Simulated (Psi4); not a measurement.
# C2H4Br2 (1,2-dibromoethane): r2SCAN/def2-SVP

What is the vertical ionisation energy of C2H4Br2 (1,2-dibromoethane) at r2SCAN/def2-SVP? 

The calculation is run with Psi4 1.11.

1 further run of the same task is left out (set aside as unsound or not needed).

## Step 1: The molecule

The species is C2H4Br2 (8 atoms), meant as a singlet with charge 0. As SMILES, `BrCCBr`. Geometry: relaxed at PBE0-D4/def2-TZVP. This is a higher conformer, about 8 kJ/mol above the lowest found by a separate search.

Bond lengths: Br1–C2 1.938 Å, C2–C3 1.501 Å, C3–Br4 1.938 Å, C2–H5 1.091 Å, C2–H6 1.088 Å, C3–H7 1.088 Å, C3–H8 1.090 Å. Some angles: Br1–C2–C3 113.0°, C2–C3–Br4 113.0°, Br1–C2–H5 105.8°, Br1–C2–H6 106.6°, C3–C2–H5 109.6°, C3–C2–H6 112.0°, C2–C3–H7 112.0°, C2–C3–H8 109.6°, Br4–C3–H7 106.6°, Br4–C3–H8 105.8°.

## Step 2: A single-point energy at r2SCAN/def2-SVP

job.py

```python
import psi4

psi4.set_memory('1600 MB')
psi4.set_num_threads(1)
psi4.set_output_file('run.log', False)

geom = psi4.geometry("""
0 1
Br    -4.03815576     0.38304749    -1.26762828
C     -0.85888052     1.13855999     0.38626002
C      1.20659013    -0.67803373    -0.30500180
Br     0.65649086    -4.04250213     1.03330224
H     -0.34411913     3.03754577    -0.22657816
H     -1.23588089     1.14536300     2.40694416
H      1.40538932    -0.88174621    -2.34061478
H      2.99086954    -0.03703863     0.50228920
units au
symmetry c1
""")

options = {'reference': 'rks', 'puream': True, 'e_convergence': 1e-09, 'd_convergence': 1e-08, 'scf_type': 'pk', 'dft_radial_points': 99, 'dft_spherical_points': 590}
psi4.set_options(options)

energy_value, wavefunction = psi4.energy('r2scan/def2-SVP', molecule=geom, return_wfn=True)
psi4.oeprop(wavefunction, 'QUADRUPOLE', 'WIBERG_LOWDIN_INDICES', 'MULLIKEN_CHARGES')
print(f'total energy {energy_value:.8f} hartree = {energy_value * 27.211386:.5f} eV')
```

Launch:

```
$ python job.py
```

run.log:

```text
[...]
  Running in c1 symmetry.
[...]
  Nuclear repulsion =  454.333054278566010
[...]
  Multiplicity = 1
[...]
  Nalpha       = 43
  Nbeta        = 43
[...]
    Number of basis functions: 112
[...]
   @RKS iter   1: -5225.46806331963853   -2.32359e+00   1.77467e-02 DIIS/ADIIS
[...]
   @RKS iter  11: -5226.18341837052321   -1.81899e-12   6.86753e-09 DIIS
[...]
    Orbital Energies [Eh]
    ---------------------
    Doubly Occupied:
       1A   -482.152645     2A   -482.152631     3A    -62.263178
       4A    -62.263167     5A    -56.060172     6A    -56.060163
       7A    -56.056544     8A    -56.056536     9A    -56.056478
      10A    -56.056463    11A    -10.120205    12A    -10.120145
      13A     -8.621920    14A     -8.621911    15A     -6.432358
      16A     -6.432357    17A     -6.418212    18A     -6.418211
      19A     -6.417916    20A     -6.417915    21A     -2.529183
      22A     -2.529181    23A     -2.525604    24A     -2.525603
      25A     -2.525376    26A     -2.525375    27A     -2.515025
      28A     -2.515024    29A     -2.515023    30A     -2.515022
      31A     -0.816600    32A     -0.753603    33A     -0.679651
      34A     -0.583853    35A     -0.460540    36A     -0.449559
[...]
  @RKS Final Energy: -5226.18341837052321
   => Energetics <=
    Nuclear Repulsion Energy =            454.3330542785660100
    One-Electron Energy =               -8175.8172079793021112
    Two-Electron Energy =                2690.2655183509123162
    DFT Exchange-Correlation Energy =    -194.9647830206996844
    Empirical Dispersion Energy =           0.0000000000000000
    VV10 Nonlocal Energy =                  0.0000000000000000
    Total Energy =                      -5226.1834183705232135
[...]
 Multipole Moments:
 ------------------------------------------------------------------------------------
     Multipole            Electronic (a.u.)      Nuclear  (a.u.)        Total (a.u.)
 ------------------------------------------------------------------------------------
 L = 1.  Multiply by 2.5417464519 to convert [e a0] to [Debye]
 Dipole X            :         -6.0996981            6.7820223            0.6823242
 Dipole Y            :         -6.7386435            7.4924095            0.7537660
 Dipole Z            :         -0.5162034            0.5739329            0.0577295
 Magnitude           :                                                    1.0183625
 L = 2.  Multiply by 1.3450342976 to convert [e a0^2] to [Debye ang]
 Quadrupole XX       :       -498.6612305          462.4043229          -36.2569076
 Quadrupole XY       :        325.0923980         -322.0390062            3.0533918
[...]
  Mulliken Charges: (a.u.)
   Center  Symbol    Alpha    Beta     Spin     Total
       1    BR    17.56553 17.56553  0.00000 -0.13106
       2     C     3.03175  3.03175  0.00000 -0.06350
       3     C     3.03171  3.03171  0.00000 -0.06341
       4    BR    17.56553 17.56553  0.00000 -0.13107
       5     H     0.45252  0.45252  0.00000  0.09497
       6     H     0.45021  0.45021  0.00000  0.09958
       7     H     0.45023  0.45023  0.00000  0.09955
       8     H     0.45252  0.45252  0.00000  0.09495
   Total alpha = 43.00000, Total beta = 43.00000, Total charge = -0.00000
[...]
```

Standard output:

```text
total energy -5226.18341837 hartree = -142211.69430 eV
```

Wall time 56 s (1 thread of Intel Xeon Platinum 8259CL at 2.50GHz (Skylake/Cascade Lake), shared host); peak memory 0.66 GiB.

## Step 3: The doublet cation, same level

c2h4br2.xyz

```xyz
8
C2H4Br2
Br    -2.136900     0.202700    -0.670800
C     -0.454500     0.602500     0.204400
C      0.638500    -0.358800    -0.161400
Br     0.347400    -2.139200     0.546800
H     -0.182100     1.607400    -0.119900
H     -0.654000     0.606100     1.273700
H      0.743700    -0.466600    -1.238600
H      1.582700    -0.019600     0.265800
```

c2h4br2.py

```python
import psi4

psi4.set_memory('1600 MB')
psi4.set_num_threads(1)
psi4.set_output_file('output.dat', False)

with open('c2h4br2.xyz') as f:
    atoms = ''.join(f.readlines()[2:])
m = psi4.geometry('1 2\n' + atoms + 'symmetry c1')

psi4.set_options({
    'reference': 'uks',
    'puream': True,
    'e_convergence': 1e-09,
    'd_convergence': 1e-08,
    'scf_type': 'pk',
    'dft_radial_points': 99,
    'dft_spherical_points': 590,
    'maxiter': 200,
})

e_tot, wfn = psi4.energy('r2scan/def2-SVP', return_wfn=True)
psi4.oeprop(wfn, 'MULLIKEN_CHARGES', 'MAYER_INDICES', 'DIPOLE', title='R2SCAN')
print('E =', round(e_tot, 9))
```

Launch:

```
$ python c2h4br2.py
```

output.dat (excerpt; [...] marks lines left out):

```text
[...]
  Running in c1 symmetry.
[...]
  Nuclear repulsion =  454.333054462733458
[...]
  Multiplicity = 2
[...]
  Nalpha       = 43
  Nbeta        = 42
[...]
    Number of basis functions: 112
[...]
   @UKS iter   1: -5225.21918326721152   -2.07471e+00   1.69906e-02 ADIIS/DIIS
[...]
   @UKS iter  17: -5225.82453500831525   -1.81899e-11   9.33762e-09 DIIS
[...]
   @S^2 Observed:                7.517422947E-01
[...]
  @UKS Final Energy: -5225.82453500831525
   => Energetics <=
    Nuclear Repulsion Energy =            454.3330544627334575
    One-Electron Energy =               -8154.8304213347146288
    Two-Electron Energy =                2669.2876560671302286
    DFT Exchange-Correlation Energy =    -194.6148242034644511
    Empirical Dispersion Energy =           0.0000000000000000
    VV10 Nonlocal Energy =                  0.0000000000000000
    Total Energy =                      -5225.8245350083152516
[...]
 Multipole Moments:
 ------------------------------------------------------------------------------------
     Multipole            Electronic (a.u.)      Nuclear  (a.u.)        Total (a.u.)
 ------------------------------------------------------------------------------------
 L = 1.  Multiply by 2.5417464519 to convert [e a0] to [Debye]
 Dipole X            :         -5.9181342            6.7820223            0.8638881
 Dipole Y            :         -6.5379956            7.4924095            0.9544139
 Dipole Z            :         -0.5008394            0.5739329            0.0730936
 Magnitude           :                                                    1.2893996
[...]
  Mulliken Charges: (a.u.)
   Center  Symbol    Alpha    Beta     Spin     Total
       1    BR    17.60742 17.11803  0.48939  0.27454
       2     C     3.04622  3.06215 -0.01593 -0.10837
       3     C     3.04618  3.06210 -0.01593 -0.10828
       4    BR    17.60742 17.11805  0.48937  0.27453
       5     H     0.42337  0.40298  0.02040  0.17365
       6     H     0.42299  0.41684  0.00615  0.16017
       7     H     0.42301  0.41685  0.00615  0.16014
       8     H     0.42338  0.40299  0.02039  0.17362
   Total alpha = 43.00000, Total beta = 42.00000, Total charge =  1.00000
[...]
```

On the terminal:

```text
E = -5225.824535008
```

Run time: 2.1 min. Hardware: 1 thread of Intel Xeon Platinum 8259CL at 2.50GHz (Skylake/Cascade Lake), shared host; peak memory 0.67 GiB.

## Step 4: Outcome

At r2SCAN/def2-SVP:

| quantity | value |
| --- | --- |
| singlet C2H4Br2: total energy | -5226.18342 Eh |
| singlet C2H4Br2: dipole moment | 2.59 D |
| singlet C2H4Br2: HOMO energy | -6.77 eV |
| singlet C2H4Br2: LUMO energy | -0.99 eV |
| singlet C2H4Br2: HOMO–LUMO gap | 5.78 eV |
| doublet cation: total energy | -5225.82454 Eh |
| doublet cation: HOMO energy (highest over α and β) | -12.96 eV |
| doublet cation: LUMO energy (lowest over α and β) | -12.71 eV |
| doublet cation: ⟨S²⟩ | 0.752 |
| vertical ionisation energy (to the doublet cation) | 9.766 eV |

**Reading.** Removing an electron at fixed nuclei costs 9.77 eV (942 kJ/mol). The negative HOMO energy of the first species, 6.77 eV, lies 3.00 eV below that difference.
